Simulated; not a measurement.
# CdBrO: a trial structure relaxed, part 2 of 4

Where does CdBrO go from the start given, matlockite type (P4/nmm, No. 129)?

DFT r2SCAN, scalar-relativistic, plane waves, PAW.

### 3 A loose first relaxation

input.yaml

```yaml
crystal:
  lattice:
    - [4.1126801613, 0.0, 0.0]
    - [0.0, 4.1126801613, 0.0]
    - [0.0, 0.0, 7.2378042758]
  atoms:
    - { symbol: Cd, position: [0.5, 0.0, 0.2055] }
    - { symbol: Cd, position: [0.0, 0.5, 0.7945] }
    - { symbol: Br, position: [0.5, 0.0, 0.6485] }
    - { symbol: Br, position: [0.0, 0.5, 0.3515] }
    - { symbol: O, position: [0.0, 0.0, 0.0], spin: 1.06 }
    - { symbol: O, position: [0.5, 0.5, 0.0], spin: 1.06 }
basis:
  ecutwfc: 500
kpoints:
  mp_grid: { grid: [4, 4, 4] }
hamiltonian:
  xc: r2scan
scf:
  occupations: { method: gaussian, width: 0.1 }
  lower_state_search: "off"
output:
  forces: true
  stress: true
  eigenvalues: true
  populations: true
magnetization:
  spin_polarized: true
relax:
  adjacent_minimum: "off"
  f_tol: 0.04
  max_steps: 70
  cell: { stress_tol: 0.4 }
```

Command:

```bash
$ dft run input.yaml --threads 1 --pin off --max-ram 2560MiB --backend cpu --events-out ev --progress --plain --runs-dir out
```

What it wrote:

```text
Warning: RAYON_NUM_THREADS=1 ignored (pool sized by the plan → 1); use --threads N
Engine: dft, aarch64-unknown-linux-gnu
Pseudopotentials: kind: paw
Pseudopotential: Cd, paw, valence charge 20, recommended cutoff 500 eV (meta_gga), Cd.paw
Pseudopotential: Br, paw, valence charge 7, recommended cutoff 500 eV (meta_gga), Br.paw
Pseudopotential: O, paw, valence charge 6, recommended cutoff 500 eV (meta_gga), O.paw
Functional definition: r2SCAN
  parameter k0 = 0.174
  parameter k1 = 0.065
  parameter a1 = 4.9479
  exchange = r2scan_x(k0 = k0, k1 = k1, a1 = a1)
  correlation = r2scan_c
Crystal: 6 atoms, lattice volume = 122.421 Å³
Basis set: ecut = 500 eV, 3115 PW (Γ), exchange–correlation on 120×120×216 points (64 copies of the dense FFT grid, shifted against one another)
Bands: 41, of which v1, the nominal top of the filled ones, is band 33 counted from 1 (32 counted from 0)
Symmetry: 16 space group operations
Space group: P4/nmm (ITA 129), of the structure as read, at distance tolerance 5.0e-5 Å
Magnetic group: BNS 129.411 (UNI 1071), of the structure as read, at distance tolerance 5.0e-5 Å
k-points: 18 of 64
Non-local potential: Cd, projectors of the file, l = 0: 3, l = 1: 2, l = 2: 2, l = 3: 1
Non-local potential: Br, projectors of the file, l = 0: 2, l = 1: 2, l = 2: 2
Non-local potential: O, projectors of the file, l = 0: 2, l = 1: 2, l = 2: 1
PAW form: soft (Blöchl's): semilocal exchange-correlation on the pseudo side does not see the compensation charge
PAW frozen core: Cd, regenerated for the run's functional (the file was generated under x = pbe(κ = 0.804, μ = 0.2195149727645171), c = pbe(β = 0.06672455060314922))
PAW frozen core: Br, regenerated for the run's functional (the file was generated under x = pbe(κ = 0.804, μ = 0.2195149727645171), c = pbe(β = 0.06672455060314922))
PAW frozen core: O, regenerated for the run's functional (the file was generated under x = pbe(κ = 0.804, μ = 0.2195149727645171), c = pbe(β = 0.06672455060314922))
PAW one-centre angular grid: Cd, 590 points (default); XC on 160 Gauss nodes
PAW one-centre angular grid: Br, 302 points (default); XC on 160 Gauss nodes
PAW one-centre angular grid: O, 302 points (default); XC on 160 Gauss nodes
Initial density: superposition of atomic densities (chi_scale 0.1, normalization cell, long waves kept (reshape's long-wave potential 0.55 eV rms))
Starting moments: Σ|m| = 2.12 μB on 2 of 6 sites
Initial wavefunctions: pseudopotential atomic-orbital guess
Functional: x = r2scan, c = r2scan; τ floored in thin density (d = 2e-4 eV/Å³)
SCF iter   1: F=-23245.835156 eV  HF=-23258.693826 eV  |F-HF|=1.29e1  |Δ(HF+E_count)|=         —  Δρ=5.31e-2 (↑4.29e-2 ↓5.31e-2)  dr2=1.43e1  dr2_τ=9.02e-2  dr2_m=9.19e-2  M=2.044 μB ∫|m|=2.536 μB  β_m=1.00  ethr=3.10e-3  ⟨swp⟩=6.6  Hψ=5793  notcnv=0  defer=11
preconditioner: auto → Kerker (q_TF=auto, 2.461 Å⁻¹)  [metal: Δε(μ)=0.055 eV  Ē_g=12.994 eV  σ=0.100 eV  W_gap=0.29  n_scr=36 (ndim 8)  ℏωp=23.7 eV  f_vac=0.004  D(μ)=3.66/eV (n_scr^D=28)]
spin=Collinear: Kerker preconditioning applied to the charge; magnetization (m = ρ↑ − ρ↓) channel mixes plain (no charge-response kernel on spin).
SCF iter   2: F=-23253.487808 eV  HF=-23256.715299 eV  |F-HF|=3.23e0  |Δ(HF+E_count)|=    1.98e0  Δρ=2.57e-2 (↑2.18e-2 ↓2.57e-2)  dr2=4.03e0  dr2_τ=4.28e-2  dr2_m=3.29e-2  M=2.000 μB ∫|m|=2.460 μB  β_m=0.30  ethr=3.10e-3  ⟨swp⟩=2.5  Hψ=3019  notcnv=0  defer=104  κ⁻¹=1.0e0(r=1)
SCF iter   3: F=-23255.671595 eV  HF=-23256.203779 eV  |F-HF|=5.32e-1  |Δ(HF+E_count)|=   5.12e-1  Δρ=1.32e-2 (↑1.07e-2 ↓1.32e-2)  dr2=9.35e-1  dr2_τ=1.82e-2  dr2_m=3.23e-2  M=2.000 μB ∫|m|=2.362 μB  β_m=0.30  ethr=3.10e-3  ⟨swp⟩=3.1  Hψ=2823  notcnv=0  defer=107  κ⁻¹=1.4e-2(r=2)
SCF iter   4: F=-23256.011828 eV  HF=-23256.153321 eV  |F-HF|=1.41e-1  |Δ(HF+E_count)|=   5.05e-2  Δρ=7.09e-3 (↑6.66e-3 ↓7.09e-3)  dr2=2.69e-1  dr2_τ=2.74e-3  dr2_m=2.30e-2  M=2.000 μB ∫|m|=2.340 μB  β_m=0.30  ethr=1.42e-3  ⟨swp⟩=2.8  Hψ=2652  notcnv=0  defer=108  κ⁻¹=1.4e-3(r=3)
SCF iter   5: F=-23256.074033 eV  HF=-23256.134717 eV  |F-HF|=6.07e-2  |Δ(HF+E_count)|=   1.86e-2  Δρ=5.98e-3 (↑5.98e-3 ↓3.75e-3)  dr2=1.22e-1  dr2_τ=1.68e-3  dr2_m=1.32e-2  M=2.000 μB ∫|m|=2.340 μB  β_m=0.30  ethr=4.07e-4  ⟨swp⟩=2.0  Hψ=2747  notcnv=0  defer=110  κ⁻¹=6.7e-4(r=4)
SCF iter   6: F=-23256.145424 eV  HF=-23256.130407 eV  |F-HF|=1.50e-2  |Δ(HF+E_count)|=   4.31e-3  Δρ=4.55e-3 (↑4.55e-3 ↓3.59e-3)  dr2=2.03e-2  dr2_τ=9.40e-4  dr2_m=8.91e-3  M=2.000 μB ∫|m|=2.335 μB  β_m=0.30  ethr=1.85e-4  ⟨swp⟩=2.5  Hψ=2182  notcnv=0  defer=110  κ⁻¹=8.7e-5(r=5)
SCF iter   7: F=-23256.136194 eV  HF=-23256.144383 eV  |F-HF|=8.19e-3  |Δ(HF+E_count)|=   1.40e-2  Δρ=2.54e-3 (↑2.47e-3 ↓2.54e-3)  dr2=1.97e-2  dr2_τ=2.29e-4  dr2_m=4.85e-3  M=2.000 μB ∫|m|=2.339 μB  β_m=1.00  ethr=3.08e-5  ⟨swp⟩=2.6  Hψ=2886  notcnv=0  defer=110  κ⁻¹=2.7e-5(r=6)
SCF iter   8: F=-23256.150154 eV  HF=-23256.148196 eV  |F-HF|=1.96e-3  |Δ(HF+E_count)|=   3.81e-3  Δρ=1.25e-3 (↑6.27e-4 ↓1.25e-3)  dr2=2.18e-3  dr2_τ=1.52e-4  dr2_m=5.18e-4  M=2.000 μB ∫|m|=2.341 μB  β_m=0.30  ethr=2.98e-5  ⟨swp⟩=2.1  Hψ=2502  notcnv=0  defer=110  κ⁻¹=1.0e-5(r=7)
SCF iter   9: F=-23256.151281 eV  HF=-23256.149908 eV  |F-HF|=1.37e-3  |Δ(HF+E_count)|=   1.71e-3  Δρ=7.08e-4 (↑5.44e-4 ↓7.08e-4)  dr2=3.36e-4  dr2_τ=1.20e-5  dr2_m=3.25e-4  M=2.000 μB ∫|m|=2.341 μB  β_m=1.00  ethr=3.31e-6  ⟨swp⟩=2.3  Hψ=2395  notcnv=0  defer=110  κ⁻¹=1.7e-6(r=8)
SCF iter  10: F=-23256.151620 eV  HF=-23256.150745 eV  |F-HF|=8.76e-4  |Δ(HF+E_count)|=   8.37e-4  Δρ=2.26e-4 (↑1.80e-4 ↓2.26e-4)  dr2=4.77e-5  dr2_τ=2.80e-6  dr2_m=3.61e-5  M=2.000 μB ∫|m|=2.342 μB  β_m=0.30  ethr=5.09e-7  ⟨swp⟩=2.0  Hψ=2631  notcnv=0  defer=110  κ⁻¹=1.4e-6(r=8)
SCF iter  11: F=-23256.151714 eV  HF=-23256.151236 eV  |F-HF|=4.78e-4  |Δ(HF+E_count)|=   4.92e-4  Δρ=2.13e-4 (↑2.13e-4 ↓1.81e-4)  dr2=1.13e-5  dr2_τ=8.44e-7  dr2_m=3.89e-5  M=2.000 μB ∫|m|=2.342 μB  β_m=1.00  ethr=7.23e-8  ⟨swp⟩=2.0  Hψ=2268  notcnv=0  defer=110  κ⁻¹=6.3e-6(r=8)
SCF iter  12: F=-23256.151786 eV  HF=-23256.151453 eV  |F-HF|=3.33e-4  |Δ(HF+E_count)|=   2.16e-4  Δρ=1.58e-4 (↑4.75e-5 ↓1.58e-4)  dr2=1.41e-5  dr2_τ=2.70e-7  dr2_m=1.02e-5  M=2.000 μB ∫|m|=2.342 μB  β_m=1.20  ethr=1.71e-8  ⟨swp⟩=2.1  Hψ=2502  notcnv=0  defer=110
Mixer restart at iter 12: flushing history
spin-set hold released at iteration 12 (settled: charge residual and site-moment steps within their bounds): the magnetisation degrees of freedom join the quasi-Newton model from the next iteration; the mixer history was flushed
SCF iter  13: F=-23256.151814 eV  HF=-23256.151602 eV  |F-HF|=2.12e-4  |Δ(HF+E_count)|=   1.50e-4  Δρ=1.31e-4 (↑4.43e-5 ↓1.31e-4)  dr2=2.81e-5  dr2_τ=1.16e-7  dr2_m=2.46e-6  M=2.000 μB ∫|m|=2.342 μB  β_m=1.20  ethr=1.71e-8  ⟨swp⟩=2.0  Hψ=2277  notcnv=0  defer=110  κ⁻¹=1.0e0(r=1)
SCF iter  14: F=-23256.151813 eV  HF=-23256.151598 eV  |F-HF|=2.16e-4  |Δ(HF+E_count)|=   4.41e-6  Δρ=1.32e-4 (↑4.38e-5 ↓1.32e-4)  dr2=2.80e-5  dr2_τ=1.18e-7  dr2_m=2.52e-6  M=2.000 μB ∫|m|=2.342 μB  β_m=1.20  ethr=1.71e-8  ⟨swp⟩=1.0  Hψ=1365  notcnv=0  defer=110  κ⁻¹=5.6e-5(r=2)
SCF iter  15: F=-23256.151851 eV  HF=-23256.151816 eV  |F-HF|=3.43e-5  |Δ(HF+E_count)|=   2.18e-4  Δρ=7.59e-5 (↑2.73e-5 ↓7.59e-5)  dr2=1.33e-5  dr2_τ=1.28e-7  dr2_m=1.10e-6  M=2.000 μB ∫|m|=2.341 μB  β_m=1.20  ethr=1.71e-8  ⟨swp⟩=2.2  Hψ=2291  notcnv=0  defer=110  κ⁻¹=2.5e-5(r=3)
SCF iter  16: F=-23256.151859 eV  HF=-23256.151861 eV  |F-HF|=1.83e-6  |Δ(HF+E_count)|=   4.49e-5  Δρ=3.44e-5 (↑1.75e-5 ↓3.44e-5)  dr2=6.84e-6  dr2_τ=2.08e-8  dr2_m=2.00e-7  M=2.000 μB ∫|m|=2.341 μB  β_m=1.20  ethr=1.71e-8  ⟨swp⟩=2.0  Hψ=2276  notcnv=0  defer=110  κ⁻¹=2.1e-5(r=4)
SCF iter  17: F=-23256.151861 eV  HF=-23256.151863 eV  |F-HF|=1.36e-6  |Δ(HF+E_count)|=   1.68e-6  Δρ=1.43e-5 (↑1.43e-5 ↓1.13e-5)  dr2=2.61e-6  dr2_τ=2.47e-8  dr2_m=3.33e-8  M=2.000 μB ∫|m|=2.341 μB  β_m=1.20  ethr=1.04e-8  ⟨swp⟩=2.0  Hψ=1941  notcnv=0  defer=110  κ⁻¹=1.6e-5(r=5)
SCF iter  18: F=-23256.151862 eV  HF=-23256.151860 eV  |F-HF|=2.01e-6  |Δ(HF+E_count)|=   2.74e-6  Δρ=1.58e-5 (↑1.58e-5 ↓8.00e-6)  dr2=8.59e-7  dr2_τ=9.20e-9  dr2_m=3.56e-8  M=2.000 μB ∫|m|=2.341 μB  β_m=1.20  ethr=3.96e-9  ⟨swp⟩=2.0  Hψ=1762  notcnv=0  defer=110  κ⁻¹=1.5e-5(r=6)
SCF iter  19: F=-23256.151862 eV  HF=-23256.151859 eV  |F-HF|=3.46e-6  |Δ(HF+E_count)|=   1.23e-6  Δρ=7.17e-6 (↑5.73e-6 ↓7.17e-6)  dr2=1.71e-7  dr2_τ=4.34e-9  dr2_m=1.41e-8  M=2.000 μB ∫|m|=2.341 μB  β_m=1.20  ethr=1.30e-9  ⟨swp⟩=2.4  Hψ=2227  notcnv=0  defer=110  κ⁻¹=1.5e-5(r=7)
SCF iter  20: F=-23256.151863 eV  HF=-23256.151862 eV  |F-HF|=9.54e-7  |Δ(HF+E_count)|=   2.96e-6  Δρ=6.55e-6 (↑4.22e-6 ↓6.55e-6)  dr2=8.55e-8  dr2_τ=2.78e-9  dr2_m=6.38e-9  M=2.000 μB ∫|m|=2.341 μB  β_m=1.20  ethr=1.52e-10  ⟨swp⟩=11.8  Hψ=6804  notcnv=0  κ⁻¹=1.1e-5(r=8)
SCF iter  21: F=-23256.151863 eV  HF=-23256.151863 eV  |F-HF|=1.30e-7  |Δ(HF+E_count)|=   9.84e-7  Δρ=2.34e-6 (↑2.34e-6 ↓2.09e-6)  dr2=1.80e-8  dr2_τ=3.95e-10  dr2_m=5.69e-10  M=2.000 μB ∫|m|=2.341 μB  ethr=1.29e-10  ⟨swp⟩=5.7  Hψ=5642  notcnv=0
SCF 1 converged in 21 iterations: F = -23256.151863 eV  dr2 = 1.80e-8
relax step   1: F+E_penalty+E_count = -23256.15186292 eV  Δ(F+E_penalty+E_count) = +0.000e0 eV  max|allowed force component| = 1.125e0 eV/Å  Δτ_max = 0.0000 Å  P = -8.110 GPa  Ω = 122.421 Å³  (21 SCF iters, dr2 threshold 1.00e-7 eV, accepted)
[... from here on, the SCF cycles and remarks between the steps are left out ...]
relax step   2: F+E_penalty+E_count = -23256.94410154 eV  Δ(F+E_penalty+E_count) = -7.922e-1 eV  max|allowed force component| = 6.654e-1 eV/Å  Δτ_max = 0.1454 Å  P = -0.976 GPa  Ω = 108.086 Å³  energy of the carried Pulay correction = +5.655e-3 eV  (14 SCF iters, dr2 threshold 6.00e-7 eV, accepted)
relax step   3: F+E_penalty+E_count = -23257.07788022 eV  Δ(F+E_penalty+E_count) = -1.338e-1 eV  max|allowed force component| = 2.455e-1 eV/Å  Δτ_max = 0.1773 Å  P = +4.598 GPa  Ω = 104.995 Å³  energy of the carried Pulay correction = +6.968e-3 eV  (15 SCF iters, dr2 threshold 6.00e-7 eV, accepted)
relax step   4: F+E_penalty+E_count = -23257.21989024 eV  Δ(F+E_penalty+E_count) = -1.420e-1 eV  max|allowed force component| = 1.866e-1 eV/Å  Δτ_max = 0.0318 Å  P = +0.490 GPa  Ω = 111.315 Å³  energy of the carried Pulay correction = +4.321e-3 eV  (13 SCF iters, dr2 threshold 6.00e-7 eV, accepted)
relax step   5: F+E_penalty+E_count = -23257.29332286 eV  Δ(F+E_penalty+E_count) = -7.343e-2 eV  max|allowed force component| = 7.608e-2 eV/Å  Δτ_max = 0.0631 Å  P = -0.227 GPa  Ω = 113.977 Å³  energy of the carried Pulay correction = +3.248e-3 eV  (12 SCF iters, dr2 threshold 6.00e-7 eV, accepted)
relax step   6: F+E_penalty+E_count = -23257.33346079 eV  Δ(F+E_penalty+E_count) = -4.014e-2 eV  max|allowed force component| = 9.733e-2 eV/Å  Δτ_max = 0.0489 Å  P = +0.386 GPa  Ω = 114.584 Å³  energy of the carried Pulay correction = +3.007e-3 eV  (13 SCF iters, dr2 threshold 6.00e-7 eV, accepted)
relax step   7: F+E_penalty+E_count = -23257.34000951 eV  Δ(F+E_penalty+E_count) = -6.549e-3 eV  max|allowed force component| = 1.085e-1 eV/Å  Δτ_max = 0.0319 Å  P = -0.058 GPa  Ω = 115.330 Å³  energy of the carried Pulay correction = +2.712e-3 eV  (13 SCF iters, dr2 threshold 6.00e-7 eV, accepted)
relax step   8: F+E_penalty+E_count = -23257.34306621 eV  Δ(F+E_penalty+E_count) = -3.057e-3 eV  max|allowed force component| = 3.787e-2 eV/Å  Δτ_max = 0.0236 Å  P = +0.318 GPa  Ω = 115.535 Å³  energy of the carried Pulay correction = +2.631e-3 eV  (11 SCF iters, dr2 threshold 6.00e-7 eV, accepted)
relax step   9: F+E_penalty+E_count = -23257.35468524 eV  Δ(F+E_penalty+E_count) = -1.162e-2 eV  max|allowed force component| = 3.840e-2 eV/Å  Δτ_max = 0.0000 Å  P = +0.480 GPa  Ω = 115.535 Å³  stress off target by 8.49e-1 GPa  SCF on the basis re-selected at this cell (its energy is not comparable with the rows above)  (10 SCF iters)
relax step  10: F+E_penalty+E_count = -23257.36052412 eV  Δ(F+E_penalty+E_count) = -5.839e-3 eV  max|allowed force component| = 2.023e-2 eV/Å  Δτ_max = 0.0184 Å  P = -0.098 GPa  Ω = 117.433 Å³  energy of the carried Pulay correction = -7.491e-4 eV  (11 SCF iters, dr2 threshold 6.00e-7 eV, accepted)
relax step  11: F+E_penalty+E_count = -23257.36175033 eV  Δ(F+E_penalty+E_count) = -1.226e-3 eV  max|allowed force component| = 4.317e-2 eV/Å  Δτ_max = 0.0337 Å  P = +0.054 GPa  Ω = 118.575 Å³  energy of the carried Pulay correction = -1.158e-3 eV  (14 SCF iters, accepted)
relax step  12: F+E_penalty+E_count = -23257.36209768 eV  Δ(F+E_penalty+E_count) = -3.473e-4 eV  max|allowed force component| = 9.099e-3 eV/Å  Δτ_max = 0.0073 Å  P = -0.012 GPa  Ω = 118.825 Å³  energy of the carried Pulay correction = -1.271e-3 eV  (11 SCF iters, dr2 threshold 1.16e-7 eV, accepted)
relax step  13: F+E_penalty+E_count = -23257.36372187 eV  Δ(F+E_penalty+E_count) = -1.624e-3 eV  max|allowed force component| = 8.123e-3 eV/Å  Δτ_max = 0.0000 Å  P = -0.003 GPa  Ω = 118.825 Å³  stress off target by 9.41e-3 GPa  SCF on the basis re-selected at this cell (its energy is not comparable with the rows above)  (8 SCF iters)
basis re-selected at this cell: Δ(F+E_penalty+E_count) = -1.624e-3 eV, ΔP = +0.008 GPa vs the last step (what re-selecting the basis moved, of the pressure what is left beyond the Pulay correction that the steps carried, after the strain that the cell walked since its last selection, with what the two solves' SCF thresholds leave and, on support functions, any second-order correction that the steps lacked; it is no measure of the basis error at this ecutwfc). The dense FFT grid was sized anew with the basis: this SCF ran on 27×27×72 points, the steps before it on 27×27×64, so part of this shift can come from that change (see relax.cell in the input reference). This SCF's stress stands 9.41e-3 GPa from its target on what of the cell is left free (relax.cell.stress_tol is 4.00e-1 GPa) and its largest allowed force component is 8.12e-3 eV/Å (relax.f_tol is 4.00e-2 eV/Å): within both
SCF converged after 8 iterations
Stability not checked: this state was not tested for a lower state beside it, because the mixer in use, unlike msr1, does not test its closes by its own steps (another_mixer; see scf.mixing.algorithm and scf.lower_state_search)
Magnetization: 1.9992 μB (33.9996 up, 32.0004 down)
Absolute magnetization: 2.2238 μB (∫|ρ↑−ρ↓|, with the PAW one-centre terms)
Spin contamination: 0.0251 ħ² per cell (⟨S²⟩ above its minimum at these occupations)
Per-site moments (μB) at R_I (Å): [(0.02726972974503862, 0.9480107622620443), (0.027269729745038565, 0.9480107622620443), (0.12978748964437514, 1.2349641663377062), (0.12978748964437484, 1.234964166337706), (0.8504926104727734, 0.9480107622620443), (0.8504926104727734, 0.9480107622620443)]
Free energy (F): -23257.363722 eV
Harris-Foulkes:  -23257.363722 eV  (|F-HF|=2.73e-10)
Internal energy: -23257.346194 eV  (E = F + TS)
E sigma→0 (E₀):  -23257.354958 eV
Entropy (-TS):   -0.017528 eV (-2.921 meV/atom)
Fermi energy:    6.030064 eV
--- Per-component energies (eV) ---
  E_band       = -1088.341097
  E_kinetic    = 1623.018412
  E_local      = -11891.307729  (includes V_loc(G=0)·N_el)
  E_nonlocal   = 310.455553
  E_hartree    = 5478.951154
  E_xc         = -980.233259
  E_vxc        = -924.389996  (∫ρ·V_xc dr)
  E_paw        = -13075.671558  (= ΣΔE_a)
  E_vpaw       = -1222.727134  (= ΣTr[D̂ρ^β])
  E_aug_tail   = 0.001971  (compensation charges beyond the density's cutoff)
  E_vtau       = 58.707085  (kinetic-family band-sum trace: ∫τ·v_τ [+ j·A + Jᵃ·Aᵃ] dr)
  E_ewald      = -4721.050929
  E_core_change = -1.509811  (= ΣΔE_core)
  E_smearing   = -0.017528  (= −TS)
  E_closure    = -0.000000  (closes the sum)
  Σ components = -23257.363722   (vs F -23257.363722, Δ=0.00e0)
--- Forces (eV/Å), atoms counted from 1 ---
  atom   1  Cd     0.00000000     0.00000000     0.00812315
  atom   2  Cd     0.00000000     0.00000000    -0.00812315
  atom   3  Br     0.00000000     0.00000000     0.00468309
  atom   4  Br     0.00000000     0.00000000    -0.00468309
  atom   5  O      0.00000000     0.00000000    -0.00000000
  atom   6  O      0.00000000     0.00000000     0.00000000
  max |Σ_I F_I| component: 6.51e-19 eV/Å
--- Stress (GPa, compression-positive) ---
       -0.009411       0.000000       0.000000
        0.000000      -0.009411       0.000000
        0.000000       0.000000       0.009000
  P = ⅓ Tr σ = -0.0033 GPa (-0.033 kbar)
--- Band table (eV; the first three rows and the last of 36) ---
  k-point 0 ↑: bands = ["-97.4165", "-97.4164", "-57.6037", "-57.6023", "-57.5904", "-57.5904", "-57.5900", "-57.5900", "-13.5209", "-11.9224", "-8.3249", "-8.1802", "-1.6132", "-1.6132", "-1.5156", "-1.2208", "-0.9731", "-0.9731", "-0.9212", "-0.7459", "-0.7015", "-0.6726", "1.7070", "2.6505", "2.6505", "3.4337", "4.6719", "4.6719", "5.1352", "5.3108", "5.4635", "5.4635", "5.5359", "5.5359", "8.7690", "10.3519", "13.8668", "15.0190", "15.3991", "15.7786", "16.8624"]
[... 3 lines left out ...]
--- Relaxed structure (11 steps of the walk, 11 accepted, 2 SCFs on fresh bases) ---
  F+E_penalty+E_count = -23257.36372187 eV   max|allowed force component| = 8.123e-3 eV/Å   (the final SCF, on the basis selected at the relaxed cell)
  cell:  # Å, volume = 118.8246 Å³
    - [3.643947331560472, -2.1136304860689742e-33, 0.0]
    - [1.196394614756023e-34, 3.643947331560472, 0.0]
    - [0.0, 0.0, 8.948743094957148]
  atoms:
    - { symbol: Cd, position: [0.5, 6.09753538666054e-38, 0.15653319407099706] }
    - { symbol: Cd, position: [-3.2621814318632074e-35, 0.5, 0.8434668059290029] }
    - { symbol: Br, position: [0.5, 7.926796002657847e-37, 0.6731122081408487] }
    - { symbol: Br, position: [-2.969499733303518e-35, 0.5, 0.32688779185915107] }
    - { symbol: O, position: [5.481684312607521e-35, -5.0609543709279665e-36, -3.595130670589459e-19] }
    - { symbol: O, position: [0.5, 0.5, -3.595130670589458e-19] }
--- Löwdin populations: 6 sites ---
  site symbol       q [e]    m [muB]
     0     Cd     18.5333    -0.0100
     1     Cd     18.5333    -0.0100
     2     Br      7.4971     0.1494
     3     Br      7.4971     0.1494
     4      O      6.8096     0.8853
     5      O      6.8096     0.8853
  spilling = 0.004849 (of n_electrons = 66.000000)
```

Run time: 9.5 min. Hardware: 1 thread of Arm Neoverse V1, shared host; peak memory 0.72 GiB.

Relaxation path:

```csv
step,E - E(step 1) (eV/cell),largest force component (eV/Å),pressure (GPa),volume (Å³)
1,0.0000,1.1247,-8.11,122.42
2,-0.7922,0.6654,-0.98,108.09
3,-0.9260,0.2455,4.60,105.00
4,-1.0680,0.1866,0.49,111.31
5,-1.1415,0.0761,-0.23,113.98
6,-1.1816,0.0973,0.39,114.58
7,-1.1881,0.1085,-0.06,115.33
8,-1.1912,0.0379,0.32,115.54
9,-1.2028,0.0384,0.48,115.54
10,-1.2087,0.0202,-0.10,117.43
11,-1.2099,0.0432,0.05,118.58
12,-1.2102,0.0091,-0.01,118.82
13,-1.2119,0.0081,0.00,118.82
```

Step 1 is the start. Steps 9, 13 each repeat the geometry before them on a plane-wave basis chosen anew, so the energy can jump there without any move.

|  | before | after | change |
| --- | --- | --- | --- |
| a (Å) | 4.113 | 3.644 | -11.4 % |
| b (Å) | 4.113 | 3.644 | -11.4 % |
| c (Å) | 7.238 | 8.949 | +23.6 % |
| volume (Å³/atom) | 20.40 | 19.80 | -2.9 % |
| shortest distance (Å) | 2.538 | 2.298 | -9.4 % |
| space group (0.01 Å) | P4/nmm | P4/nmm | same |

The run keeps the 16 symmetry operations of the start, so it could not have lowered the symmetry.

Per atom:

```tsv
atom	moment in the atom's sphere (μB)	Löwdin electrons
Cd1	0.03	18.53
Cd2	0.03	18.53
Br3	0.13	7.50
Br4	0.13	7.50
O5	0.85	6.81
O6	0.85	6.81
```

The Löwdin counts miss 0.32 of the 66 electrons, which the atomic orbitals do not span, so they are no charges.

(Continued in part 3 of 4.)
